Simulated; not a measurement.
**S: one candidate structure**

Aim: relax S from this start, black phosphorus type (Cmce, No. 64), and see where it ends.

Computed with an electronic-structure code (DFT r2SCAN, scalar-relativistic, plane waves, PAW, unless a step's input says otherwise).

## Step 1: The starting structure

It takes space group Cmce (No. 64, orthorhombic). Conventional cell: a = 3.808 Å, b = 12.079 Å, c = 5.039 Å, α = 90.00°, β = 90.00°, γ = 90.00°. S (site symmetry m) has 3 S at 2.49 to 2.54 Å as nearest neighbours.

As a file:

```cif
data_structure
_symmetry_space_group_name_H-M 'Cmce'
_symmetry_Int_Tables_number 64
_cell_length_a 3.8077
_cell_length_b 12.0789
_cell_length_c 5.0386
_cell_angle_alpha 90.000
_cell_angle_beta 90.000
_cell_angle_gamma 90.000
_cell_volume 231.74
loop_
_atom_site_label
_atom_site_type_symbol
_atom_site_symmetry_multiplicity
_atom_site_Wyckoff_symbol
_atom_site_fract_x
_atom_site_fract_y
_atom_site_fract_z
_atom_site_occupancy
S1 S 8 f 0.00000 0.90200 0.91000 1
```

This is candidate A: black phosphorus type (Cmce, No. 64).

## Step 2: Probe: one point at the start (candidate A)

File input.yaml:

```yaml
crystal:
  lattice:
    - [1.9038661753, -6.0394546346, 0.0]
    - [1.9038661753, 6.0394546346, 0.0]
    - [0.0, 0.0, 5.0386307237]
  atoms:
    - { symbol: S, position: [0.098, 0.902, 0.91] }
    - { symbol: S, position: [0.598, 0.402, 0.59] }
    - { symbol: S, position: [0.902, 0.098, 0.09] }
    - { symbol: S, position: [0.402, 0.598, 0.41] }
basis:
  ecutwfc: 500
kpoints:
  mp_grid: { grid: [6, 6, 4] }
hamiltonian:
  xc: r2scan
scf:
  occupations: { method: gaussian, width: 0.1 }
  lower_state_search: "off"
output:
  forces: true
  stress: true
  eigenvalues: true
```

Output, cut to the lines that bear on the results:

```text
Warning: RAYON_NUM_THREADS=1 ignored (pool sized by the plan → 1); use --threads N
[...]
Pseudopotentials: kind: paw
Pseudopotential: S, paw, valence charge 6, recommended cutoff 500 eV (meta_gga), S.paw
Functional definition: r2SCAN
[...]
Crystal: 4 atoms, lattice volume = 115.872 Å³
Basis set: ecut = 500 eV, 2955 PW (Γ), exchange–correlation on 192×192×160 points (64 copies of the dense FFT grid, shifted against one another)
Bands: 16, of which v1, the nominal top of the filled ones, is band 12 counted from 1 (11 counted from 0)
Symmetry: 8 space group operations
Space group: Cmce (ITA 64), of the structure as read, at distance tolerance 4.9e-5 Å
k-points: 39 of 144
[...]
E sigma→0 (E₀):  -3618.448196 eV
Entropy (-TS):   -0.022503 eV (-5.626 meV/atom)
Fermi energy:    2.610682 eV
[...]
--- Forces (eV/Å), atoms counted from 1 ---
  atom   1  S     -0.00000000     0.28523962    -1.98839929
  atom   2  S      0.00000000     0.28523962     1.98839929
  atom   3  S     -0.00000000    -0.28523962     1.98839929
  atom   4  S     -0.00000000    -0.28523962    -1.98839929
[...]
--- Stress (GPa, compression-positive) ---
       -6.627001       0.000000       0.000000
        0.000000      -2.896462       0.000000
        0.000000       0.000000      -8.963869
  P = ⅓ Tr σ = -6.1624 GPa (-61.624 kbar)
--- Band table (eV; the first three rows and the last of 39) ---
  k-point 0: bands = ["-13.2886", "-11.8176", "-9.9256", "-7.8824", "-3.1547", "-2.0565", "-1.6230", "-1.2276", "-0.4369", "-0.1123", "1.9021", "2.0489", "2.3040", "2.7642", "3.9519", "4.4853"]
[...]
```

Wall time 23 s (1 thread of an Arm CPU, shared host); peak memory 0.78 GiB.

Read-out: pressure -6.2 GPa, largest force 2.01 eV/Å, gap on this mesh none (metal). Stress or forces are large, so a loose relaxation on a coarse mesh comes first.

## Step 3: Rough relaxation on the coarse mesh (candidate A)

input.yaml, as its differences from that of step 2:

```diff
@@ -23 +23,6 @@
   eigenvalues: true
+relax:
+  adjacent_minimum: "off"
+  f_tol: 0.04
+  max_steps: 70
+  cell: { stress_tol: 0.4 }
```

Output:

```text
Warning: RAYON_NUM_THREADS=1 ignored (pool sized by the plan → 1); use --threads N
Engine: dft, aarch64-unknown-linux-gnu
[... 3 set-up lines as earlier in the session ...]
  parameter k0 = 0.174
  parameter k1 = 0.065
  parameter a1 = 4.9479
  exchange = r2scan_x(k0 = k0, k1 = k1, a1 = a1)
  correlation = r2scan_c
Crystal: 4 atoms, lattice volume = 115.872 Å³
Basis set: ecut = 500 eV, 2955 PW (Γ), exchange–correlation on 192×192×160 points (64 copies of the dense FFT grid, shifted against one another)
Bands: 16, of which v1, the nominal top of the filled ones, is band 12 counted from 1 (11 counted from 0)
[... 2 set-up lines as earlier in the session ...]
k-points: 39 of 144
Non-local potential: S, projectors of the file, l = 0: 2, l = 1: 2, l = 2: 2
PAW form: soft (Blöchl's): semilocal exchange-correlation on the pseudo side does not see the compensation charge
PAW frozen core: S, regenerated for the run's functional (the file was generated under x = pbe(κ = 0.804, μ = 0.2195149727645171), c = pbe(β = 0.06672455060314922))
PAW one-centre angular grid: S, 302 points (default); XC on 160 Gauss nodes
Initial density: superposition of atomic densities (neutral atoms: chi_scale 0, normalization atom), corrected by the library's trained network
Initial wavefunctions: pseudopotential atomic-orbital guess
Functional: x = r2scan, c = r2scan; τ floored in thin density (d = 2e-4 eV/Å³)
SCF iter   1: F=-3618.450058 eV  HF=-3618.463530 eV  |F-HF|=1.35e-2  |Δ(HF+E_count)|=         —  Δρ=6.17e-3  dr2=4.44e-2  dr2_τ=2.30e-2  ethr=1.77e-3  ⟨swp⟩=5.9  Hψ=3426  notcnv=0
preconditioner: auto → LDOS  [metal: Δε(μ)=0.040 eV  Ē_g=7.565 eV  σ=0.100 eV  W_gap=0.22  n_scr=14 (ndim 8)  ℏωp=16.9 eV  f_vac=0.018  D(μ)=4.28/eV (n_scr^D=32)  β→1.0]
SCF iter   2: F=-3618.458392 eV  HF=-3618.457749 eV  |F-HF|=6.43e-4  |Δ(HF+E_count)|=   5.78e-3  Δρ=1.53e-3  dr2=2.52e-3  dr2_τ=2.76e-4  ethr=1.85e-4  ⟨swp⟩=2.2  Hψ=1627  notcnv=0
preconditioner: auto → Kerker (q_TF=auto, 2.099 Å⁻¹)  [metal: Δε(μ)=0.016 eV  Ē_g=7.545 eV  σ=0.100 eV  W_gap=0.09  n_scr=14 (ndim 8)  ℏωp=16.9 eV  f_vac=0.006  D(μ)=4.57/eV (n_scr^D=40)  β→0.5]
SCF iter   3: F=-3618.459205 eV  HF=-3618.459138 eV  |F-HF|=6.64e-5  |Δ(HF+E_count)|=   1.39e-3  Δρ=5.33e-4  dr2=6.64e-4  dr2_τ=1.37e-5  ethr=1.05e-5  ⟨swp⟩=2.6  Hψ=1256  notcnv=0
SCF iter   4: F=-3618.459395 eV  HF=-3618.459428 eV  |F-HF|=3.33e-5  |Δ(HF+E_count)|=   2.90e-4  Δρ=1.58e-4  dr2=1.17e-4  dr2_τ=8.78e-7  ethr=2.77e-6  ⟨swp⟩=2.7  Hψ=1194  notcnv=0
SCF iter   5: F=-3618.459430 eV  HF=-3618.459431 eV  |F-HF|=3.46e-7  |Δ(HF+E_count)|=   2.50e-6  Δρ=4.07e-5  dr2=6.57e-6  dr2_τ=4.12e-8  ethr=4.87e-7  ⟨swp⟩=2.1  Hψ=1094  notcnv=0
SCF iter   6: F=-3618.459447 eV  HF=-3618.459447 eV  |F-HF|=4.04e-8  |Δ(HF+E_count)|=   1.60e-5  Δρ=1.09e-5  dr2=3.61e-7  dr2_τ=3.19e-9  ethr=2.74e-8  ⟨swp⟩=2.0  Hψ=942  notcnv=0
SCF iter   7: F=-3618.459447 eV  HF=-3618.459447 eV  |F-HF|=1.27e-9  |Δ(HF+E_count)|=   1.03e-7  Δρ=3.14e-6  dr2=3.30e-8  dr2_τ=3.79e-10  ethr=4.17e-10  ⟨swp⟩=4.2  Hψ=2323  notcnv=0
SCF 1 converged in 7 iterations: F = -3618.459447 eV  dr2 = 3.30e-8
relax step   1: F+E_penalty+E_count = -3618.45944689 eV  Δ(F+E_penalty+E_count) = +0.000e0 eV  max|allowed force component| = 1.988e0 eV/Å  Δτ_max = 0.0000 Å  P = -6.162 GPa  Ω = 115.872 Å³  (7 SCF iters, dr2 threshold 1.00e-7 eV, accepted)
Crystal: 4 atoms, lattice volume = 114.377 Å³
Basis set: ecut = 500 eV, 2907 PW (Γ), exchange–correlation on 192×192×160 points (64 copies of the dense FFT grid, shifted against one another)
Initial density: handed on by an earlier stage of this run
Initial wavefunctions: those handed on with the density
iter 1 solved again at ethr=6.70e-4 eV; its pass at ethr=3.10e-3 eV (dr2=1.61e-1 eV) is discarded
SCF iter   1: F=-3620.171716 eV  HF=-3620.048860 eV  |F-HF|=1.23e-1  |Δ(HF+E_count)|=         —  Δρ=1.51e-2  dr2=1.61e-1  dr2_τ=4.13e-1  ethr=6.70e-4  ⟨swp⟩=1.0  Hψ=4658  notcnv=0
preconditioner: auto → LDOS  [insulator: Δε(μ)=0.115 eV  Ē_g=8.537 eV  σ=0.100 eV  W_gap=0.51  n_scr=20 (ndim 8)  ℏωp=17.0 eV  f_vac=0.028  D(μ)=2.56/eV (n_scr^D=12)  ε∞_Penn≈5.0  β→1.0]
SCF iter   2: F=-3620.193364 eV  HF=-3620.242958 eV  |F-HF|=4.96e-2  |Δ(HF+E_count)|=   1.94e-1  Δρ=6.19e-3  dr2=7.12e-2  dr2_τ=1.91e-3  ethr=6.70e-4  ⟨swp⟩=2.3  Hψ=1426  notcnv=0
SCF iter   3: F=-3620.225421 eV  HF=-3620.226554 eV  |F-HF|=1.13e-3  |Δ(HF+E_count)|=   1.64e-2  Δρ=1.36e-3  dr2=2.64e-3  dr2_τ=1.08e-4  ethr=2.97e-4  ⟨swp⟩=2.0  Hψ=1268  notcnv=0
SCF iter   4: F=-3620.226559 eV  HF=-3620.226533 eV  |F-HF|=2.64e-5  |Δ(HF+E_count)|=   2.14e-5  Δρ=2.00e-4  dr2=3.52e-5  dr2_τ=2.13e-6  ethr=1.10e-5  ⟨swp⟩=2.0  Hψ=1106  notcnv=0
SCF iter   5: F=-3620.226583 eV  HF=-3620.226581 eV  |F-HF|=1.78e-6  |Δ(HF+E_count)|=   4.86e-5  Δρ=5.31e-5  dr2=2.79e-6  dr2_τ=1.80e-7  ethr=1.47e-7  ⟨swp⟩=2.0  Hψ=1098  notcnv=0
SCF iter   6: F=-3620.226584 eV  HF=-3620.226584 eV  |F-HF|=1.53e-7  |Δ(HF+E_count)|=   2.49e-6  Δρ=9.62e-6  dr2=1.43e-7  dr2_τ=7.12e-9  ethr=1.67e-9  ⟨swp⟩=7.0  Hψ=3292  notcnv=0
SCF 2 converged in 6 iterations: F = -3620.226584 eV  dr2 = 1.43e-7
relax step   2: F+E_penalty+E_count = -3620.22658397 eV  Δ(F+E_penalty+E_count) = -1.767e0 eV  max|allowed force component| = 2.278e0 eV/Å  Δτ_max = 0.1928 Å  P = -4.179 GPa  Ω = 114.377 Å³  energy of the carried Pulay correction = +1.681e-4 eV  (6 SCF iters, dr2 threshold 4.00e-7 eV, accepted)
Crystal: 4 atoms, lattice volume = 112.229 Å³
Basis set: ecut = 500 eV, 2855 PW (Γ), exchange–correlation on 192×192×160 points (64 copies of the dense FFT grid, shifted against one another)
iter 1 solved again at ethr=6.42e-4 eV; its pass at ethr=3.10e-3 eV (dr2=1.54e-1 eV) is discarded
SCF iter   1: F=-3620.699457 eV  HF=-3620.686787 eV  |F-HF|=1.27e-2  |Δ(HF+E_count)|=         —  Δρ=1.31e-2  dr2=1.54e-1  dr2_τ=3.65e-1  ethr=6.42e-4  ⟨swp⟩=1.0  Hψ=4565  notcnv=0
preconditioner: auto → LDOS  [metal: Δε(μ)=0.005 eV  Ē_g=9.240 eV  σ=0.100 eV  W_gap=0.03  n_scr=20 (ndim 8)  ℏωp=17.2 eV  f_vac=0.065  D(μ)=4.13/eV (n_scr^D=30)  β→1.0]
SCF iter   2: F=-3620.732895 eV  HF=-3620.777721 eV  |F-HF|=4.48e-2  |Δ(HF+E_count)|=   9.09e-2  Δρ=8.06e-3  dr2=7.90e-2  dr2_τ=2.74e-3  ethr=6.42e-4  ⟨swp⟩=2.1  Hψ=1411  notcnv=0
SCF iter   3: F=-3620.758006 eV  HF=-3620.758724 eV  |F-HF|=7.18e-4  |Δ(HF+E_count)|=   1.90e-2  Δρ=1.49e-3  dr2=3.18e-3  dr2_τ=6.71e-5  ethr=3.29e-4  ⟨swp⟩=2.0  Hψ=1340  notcnv=0
SCF iter   4: F=-3620.758964 eV  HF=-3620.759033 eV  |F-HF|=6.88e-5  |Δ(HF+E_count)|=   3.09e-4  Δρ=5.60e-4  dr2=3.97e-4  dr2_τ=2.01e-5  ethr=1.32e-5  ⟨swp⟩=2.1  Hψ=1251  notcnv=0
SCF iter   5: F=-3620.759127 eV  HF=-3620.759111 eV  |F-HF|=1.69e-5  |Δ(HF+E_count)|=   7.78e-5  Δρ=1.67e-4  dr2=2.88e-5  dr2_τ=1.38e-6  ethr=1.65e-6  ⟨swp⟩=2.0  Hψ=944  notcnv=0
SCF iter   6: F=-3620.759134 eV  HF=-3620.759133 eV  |F-HF|=1.35e-6  |Δ(HF+E_count)|=   2.25e-5  Δρ=5.13e-5  dr2=3.66e-6  dr2_τ=9.54e-8  ethr=1.20e-7  ⟨swp⟩=2.2  Hψ=1008  notcnv=0
SCF iter   7: F=-3620.759135 eV  HF=-3620.759135 eV  |F-HF|=3.57e-8  |Δ(HF+E_count)|=   2.02e-6  Δρ=1.21e-5  dr2=2.09e-7  dr2_τ=3.91e-9  ethr=1.67e-9  ⟨swp⟩=3.7  Hψ=3205  notcnv=0
SCF 3 converged in 7 iterations: F = -3620.759135 eV  dr2 = 2.09e-7
relax step   3: F+E_penalty+E_count = -3620.75913518 eV  Δ(F+E_penalty+E_count) = -5.326e-1 eV  max|allowed force component| = 4.666e-1 eV/Å  Δτ_max = 0.1948 Å  P = -2.213 GPa  Ω = 112.229 Å³  energy of the carried Pulay correction = +4.160e-4 eV  (7 SCF iters, dr2 threshold 4.00e-7 eV, accepted)
[... from here on, the SCF cycles and remarks between the steps are left out ...]
relax step   4: F+E_penalty+E_count = -3621.22619764 eV  Δ(F+E_penalty+E_count) = -4.671e-1 eV  max|allowed force component| = 4.787e-1 eV/Å  Δτ_max = 0.0676 Å  P = -1.319 GPa  Ω = 109.749 Å³  energy of the carried Pulay correction = +7.123e-4 eV  (6 SCF iters, dr2 threshold 4.00e-7 eV, accepted)
relax step   5: F+E_penalty+E_count = -3621.44406745 eV  Δ(F+E_penalty+E_count) = -2.179e-1 eV  max|allowed force component| = 4.432e-1 eV/Å  Δτ_max = 0.0747 Å  P = +1.035 GPa  Ω = 106.775 Å³  energy of the carried Pulay correction = +1.083e-3 eV  (7 SCF iters, dr2 threshold 4.00e-7 eV, accepted)
relax step   6: F+E_penalty+E_count = -3621.24716825 eV  Δ(F+E_penalty+E_count) = +1.969e-1 eV  max|allowed force component| = 2.327e0 eV/Å  Δτ_max = 0.1984 Å  P = +5.948 GPa  Ω = 104.390 Å³  energy of the carried Pulay correction = +1.393e-3 eV  (7 SCF iters, dr2 threshold 4.00e-7 eV, rejected (line search))
relax step   7: F+E_penalty+E_count = -3621.56564639 eV  Δ(F+E_penalty+E_count) = -1.216e-1 eV  max|allowed force component| = 2.115e-1 eV/Å  Δτ_max = 0.0992 Å  P = +0.486 GPa  Ω = 107.112 Å³  energy of the carried Pulay correction = +1.040e-3 eV  (8 SCF iters, accepted)
relax step   8: F+E_penalty+E_count = -3621.62544027 eV  Δ(F+E_penalty+E_count) = -5.979e-2 eV  max|allowed force component| = 1.078e-1 eV/Å  Δτ_max = 0.1000 Å  P = +0.335 GPa  Ω = 105.798 Å³  energy of the carried Pulay correction = +1.208e-3 eV  (6 SCF iters, dr2 threshold 4.00e-7 eV, accepted)
relax step   9: F+E_penalty+E_count = -3621.64413139 eV  Δ(F+E_penalty+E_count) = -1.869e-2 eV  max|allowed force component| = 3.658e-1 eV/Å  Δτ_max = 0.1022 Å  P = +2.356 GPa  Ω = 105.367 Å³  energy of the carried Pulay correction = +1.264e-3 eV  (6 SCF iters, dr2 threshold 4.00e-7 eV, accepted)
relax step  10: F+E_penalty+E_count = -3621.69777961 eV  Δ(F+E_penalty+E_count) = -5.365e-2 eV  max|allowed force component| = 4.667e-2 eV/Å  Δτ_max = 0.0421 Å  P = +0.573 GPa  Ω = 112.664 Å³  energy of the carried Pulay correction = +3.651e-4 eV  (6 SCF iters, dr2 threshold 4.00e-7 eV, accepted)
relax step  11: F+E_penalty+E_count = -3621.70748116 eV  Δ(F+E_penalty+E_count) = -9.702e-3 eV  max|allowed force component| = 7.398e-3 eV/Å  Δτ_max = 0.0060 Å  P = +0.102 GPa  Ω = 116.580 Å³  energy of the carried Pulay correction = -7.842e-5 eV  (6 SCF iters, dr2 threshold 4.00e-7 eV, accepted)
relax step  12: F+E_penalty+E_count = -3621.70906127 eV  Δ(F+E_penalty+E_count) = -1.580e-3 eV  max|allowed force component| = 5.755e-3 eV/Å  Δτ_max = 0.0105 Å  P = -0.001 GPa  Ω = 118.067 Å³  energy of the carried Pulay correction = -2.403e-4 eV  (7 SCF iters, accepted)
relax step  13: F+E_penalty+E_count = -3621.70964140 eV  Δ(F+E_penalty+E_count) = -5.801e-4 eV  max|allowed force component| = 6.025e-3 eV/Å  Δτ_max = 0.0051 Å  P = -0.073 GPa  Ω = 118.339 Å³  energy of the carried Pulay correction = -2.696e-4 eV  (7 SCF iters, accepted)
relax step  14: F+E_penalty+E_count = -3621.71032115 eV  Δ(F+E_penalty+E_count) = -6.798e-4 eV  max|allowed force component| = 2.608e-3 eV/Å  Δτ_max = 0.0074 Å  P = -0.113 GPa  Ω = 118.074 Å³  energy of the carried Pulay correction = -2.411e-4 eV  (7 SCF iters, accepted)
Basis set: ecut = 500 eV, 2991 PW (Γ), exchange–correlation on 216×216×144 points (64 copies of the dense FFT grid, shifted against one another)
Initial wavefunctions: pseudopotential atomic-orbital guess (no wavefunctions were taken with the density)
iter 1 solved again at ethr=2.15e-7 eV; its pass at ethr=3.10e-3 eV (dr2=5.15e-5 eV) is discarded
SCF iter   1: F=-3621.710648 eV  HF=-3621.710633 eV  |F-HF|=1.54e-5  |Δ(HF+E_count)|=         —  Δρ=9.44e-5  dr2=7.76e-7  dr2_τ=4.31e-6  ethr=2.15e-7  ⟨swp⟩=3.0  Hψ=5870  notcnv=0
preconditioner: auto → none  [insulator: Δε(μ)=0.537 eV  Ē_g=9.890 eV  σ=0.100 eV  W_gap=1.00  n_scr=14 (ndim 8)  ℏωp=16.7 eV  f_vac=0.049  D(μ)=0.00/eV (n_scr^D=0)  ε∞_Penn≈3.9]
SCF iter   2: F=-3621.710658 eV  HF=-3621.710655 eV  |F-HF|=3.61e-6  |Δ(HF+E_count)|=   2.19e-5  Δρ=4.82e-5  dr2=2.02e-7  dr2_τ=4.07e-7  ethr=3.23e-9  ⟨swp⟩=2.0  Hψ=1092  notcnv=0
SCF iter   3: F=-3621.710659 eV  HF=-3621.710659 eV  |F-HF|=2.87e-9  |Δ(HF+E_count)|=   3.77e-6  Δρ=1.81e-6  dr2=2.60e-9  dr2_τ=3.86e-10  ethr=1.07e-11  ⟨swp⟩=5.3  Hψ=3597  notcnv=0
SCF iter   4: F=-3621.710659 eV  HF=-3621.710659 eV  |F-HF|=1.02e-9  |Δ(HF+E_count)|=   4.29e-9  Δρ=8.68e-7  dr2=1.67e-9  dr2_τ=4.17e-11  ethr=1.07e-11  ⟨swp⟩=5.0  Hψ=2491  notcnv=0
SCF 15 converged in 4 iterations: F = -3621.710659 eV  dr2 = 1.67e-9
relax step  15: F+E_penalty+E_count = -3621.71065852 eV  Δ(F+E_penalty+E_count) = -3.374e-4 eV  max|allowed force component| = 2.731e-3 eV/Å  Δτ_max = 0.0000 Å  P = -0.117 GPa  Ω = 118.074 Å³  stress off target by 1.64e-1 GPa  SCF on the basis re-selected at this cell (its energy is not comparable with the rows above)  (4 SCF iters)
basis re-selected at this cell: Δ(F+E_penalty+E_count) = -3.374e-4 eV, ΔP = -0.004 GPa vs the last step (what re-selecting the basis moved, of the pressure what is left beyond the Pulay correction that the steps carried, after the strain that the cell walked since its last selection, with what the two solves' SCF thresholds leave and, on support functions, any second-order correction that the steps lacked; it is no measure of the basis error at this ecutwfc). The dense FFT grid was sized anew with the basis: this SCF ran on 54×54×36 points, the steps before it on 48×48×40, so part of this shift can come from that change (see relax.cell in the input reference). This SCF's stress stands 1.64e-1 GPa from its target on what of the cell is left free (relax.cell.stress_tol is 4.00e-1 GPa) and its largest allowed force component is 2.73e-3 eV/Å (relax.f_tol is 4.00e-2 eV/Å): within both
SCF converged after 4 iterations
Free energy (F): -3621.710659 eV
Harris-Foulkes:  -3621.710659 eV  (|F-HF|=1.02e-9)
Internal energy: -3621.710656 eV  (E = F + TS)
E sigma→0 (E₀):  -3621.710657 eV
Entropy (-TS):   -0.000003 eV (-0.001 meV/atom)
Fermi energy:    1.929099 eV
--- Per-component energies (eV) ---
  E_band       = -115.410249
  E_kinetic    = 418.621638
  E_local      = -781.387192  (includes V_loc(G=0)·N_el)
  E_nonlocal   = 115.877229
  E_hartree    = 252.586192
  E_xc         = -361.327502
  E_vxc        = -372.762526  (∫ρ·V_xc dr)
  E_paw        = -2437.565453  (= ΣΔE_a)
  E_vpaw       = -20.263801  (= ΣTr[D̂ρ^β])
  E_aug_tail   = 0.000004  (compensation charges beyond the density's cutoff)
  E_vtau       = 19.331932  (kinetic-family band-sum trace: ∫τ·v_τ [+ j·A + Jᵃ·Aᵃ] dr)
  E_ewald      = -828.076502
  E_core_change = -0.439067  (= ΣΔE_core)
  E_smearing   = -0.000003  (= −TS)
  E_closure    = 0.000000  (closes the sum)
  Σ components = -3621.710659   (vs F -3621.710659, Δ=0.00e0)
--- Forces (eV/Å), atoms counted from 1 ---
  atom   1  S      0.00000000     0.00273129    -0.00052719
  atom   2  S      0.00000000     0.00273129     0.00052719
  atom   3  S      0.00000000    -0.00273129     0.00052719
  atom   4  S      0.00000000    -0.00273129    -0.00052719
  max |Σ_I F_I| component: 2.71e-19 eV/Å
--- Stress (GPa, compression-positive) ---
       -0.163737       0.000000       0.000000
        0.000000      -0.077383       0.000000
        0.000000       0.000000      -0.109798
  P = ⅓ Tr σ = -0.1170 GPa (-1.170 kbar)
--- Band table (eV; the first three rows and the last of 39) ---
  k-point 0: bands = ["-14.9654", "-14.7580", "-7.0556", "-6.8556", "-5.1596", "-5.1114", "-3.2238", "-1.7257", "-0.1246", "0.0702", "0.3240", "0.4657", "2.7099", "3.4774", "6.1665", "6.2924"]
  k-point 1: bands = ["-14.9149", "-14.7667", "-7.1551", "-7.0110", "-5.1399", "-5.1056", "-3.0214", "-1.9623", "-0.3454", "-0.3366", "0.9380", "0.9685", "2.7675", "3.3350", "5.9635", "6.0470"]
  k-point 2: bands = ["-14.8196", "-14.8196", "-7.2067", "-7.2067", "-5.1099", "-5.1099", "-2.5088", "-2.5088", "-0.4522", "-0.4522", "1.2810", "1.2810", "3.0196", "3.0196", "5.8023", "5.8023"]
  k-point 38: bands = ["-14.8189", "-14.8189", "-7.2268", "-7.2268", "-5.1101", "-5.1101", "-2.4586", "-2.4586", "-0.3499", "-0.3499", "1.2688", "1.2688", "2.7918", "2.7918", "5.8238", "5.8238"]
--- Relaxed structure (14 steps of the walk, 13 accepted, 1 SCFs on fresh bases) ---
  F+E_penalty+E_count = -3621.71065852 eV   max|allowed force component| = 2.731e-3 eV/Å   (the final SCF, on the basis selected at the relaxed cell)
  cell:  # Å, volume = 118.0740 Å³
    - [1.8540301339093912, -6.820630014110724, 0.0]
    - [1.8540301339093912, 6.820630014110724, 0.0]
    - [0.0, 0.0, 4.668560915274383]
  atoms:
    - { symbol: S, position: [0.13268565382585634, 0.8673143461741437, 0.8521129874296993] }
    - { symbol: S, position: [0.6326856538258565, 0.3673143461741437, 0.6478870125703005] }
    - { symbol: S, position: [0.8673143461741437, 0.13268565382585634, 0.14788701257030046] }
    - { symbol: S, position: [0.3673143461741437, 0.6326856538258565, 0.3521129874296996] }
```

Run time: 6.4 min. Hardware: 1 thread of an Arm CPU, shared host; peak memory 0.88 GiB.

Step by step:

| step | E - E(step 1) (eV/cell) | largest force component (eV/Å) | pressure (GPa) | volume (Å³) |
| --- | --- | --- | --- | --- |
| 1 | 0.0000 | 1.9884 | -6.16 | 115.87 |
| 2 | -1.7671 | 2.2780 | -4.18 | 114.38 |
| 3 | -2.2997 | 0.4666 | -2.21 | 112.23 |
| 4 | -2.7668 | 0.4787 | -1.32 | 109.75 |
| 5 | -2.9846 | 0.4432 | 1.04 | 106.78 |
| 6 | -2.7877 | 2.3266 | 5.95 | 104.39 |
| 7 | -3.1062 | 0.2115 | 0.49 | 107.11 |
| 8 | -3.1660 | 0.1078 | 0.33 | 105.80 |
| 9 | -3.1847 | 0.3658 | 2.36 | 105.37 |
| 10 | -3.2383 | 0.0467 | 0.57 | 112.66 |
| 11 | -3.2480 | 0.0074 | 0.10 | 116.58 |
| 12 | -3.2496 | 0.0058 | 0.00 | 118.07 |
| 13 | -3.2502 | 0.0060 | -0.07 | 118.34 |
| 14 | -3.2509 | 0.0026 | -0.11 | 118.07 |
| 15 | -3.2512 | 0.0027 | -0.12 | 118.07 |

Step 1 is the start. Step 15 repeats the geometry before it on a plane-wave basis chosen anew for that cell, so its energy need not be comparable with the rows above. The walk judges its steps with a correction for the finite basis (Pulay term) that this column leaves out, so accepted steps can climb here and lower ones be refused.

Lengths and angles in the start's conventional setting:

|  | before | after | change |
| --- | --- | --- | --- |
| a (Å) | 3.808 | 3.708 | -2.6 % |
| b (Å) | 12.079 | 13.641 | +12.9 % |
| c (Å) | 5.039 | 4.669 | -7.3 % |
| volume (Å³/atom) | 28.97 | 29.52 | +1.9 % |
| shortest distance (Å) | 2.495 | 2.085 | -16.4 % |
| space group (0.01 Å) | Cmce | Cmce | same |

Forces and stress were held to the start's 8 operations: a distortion of lower symmetry was not tested.

[end of part 1 of 3]
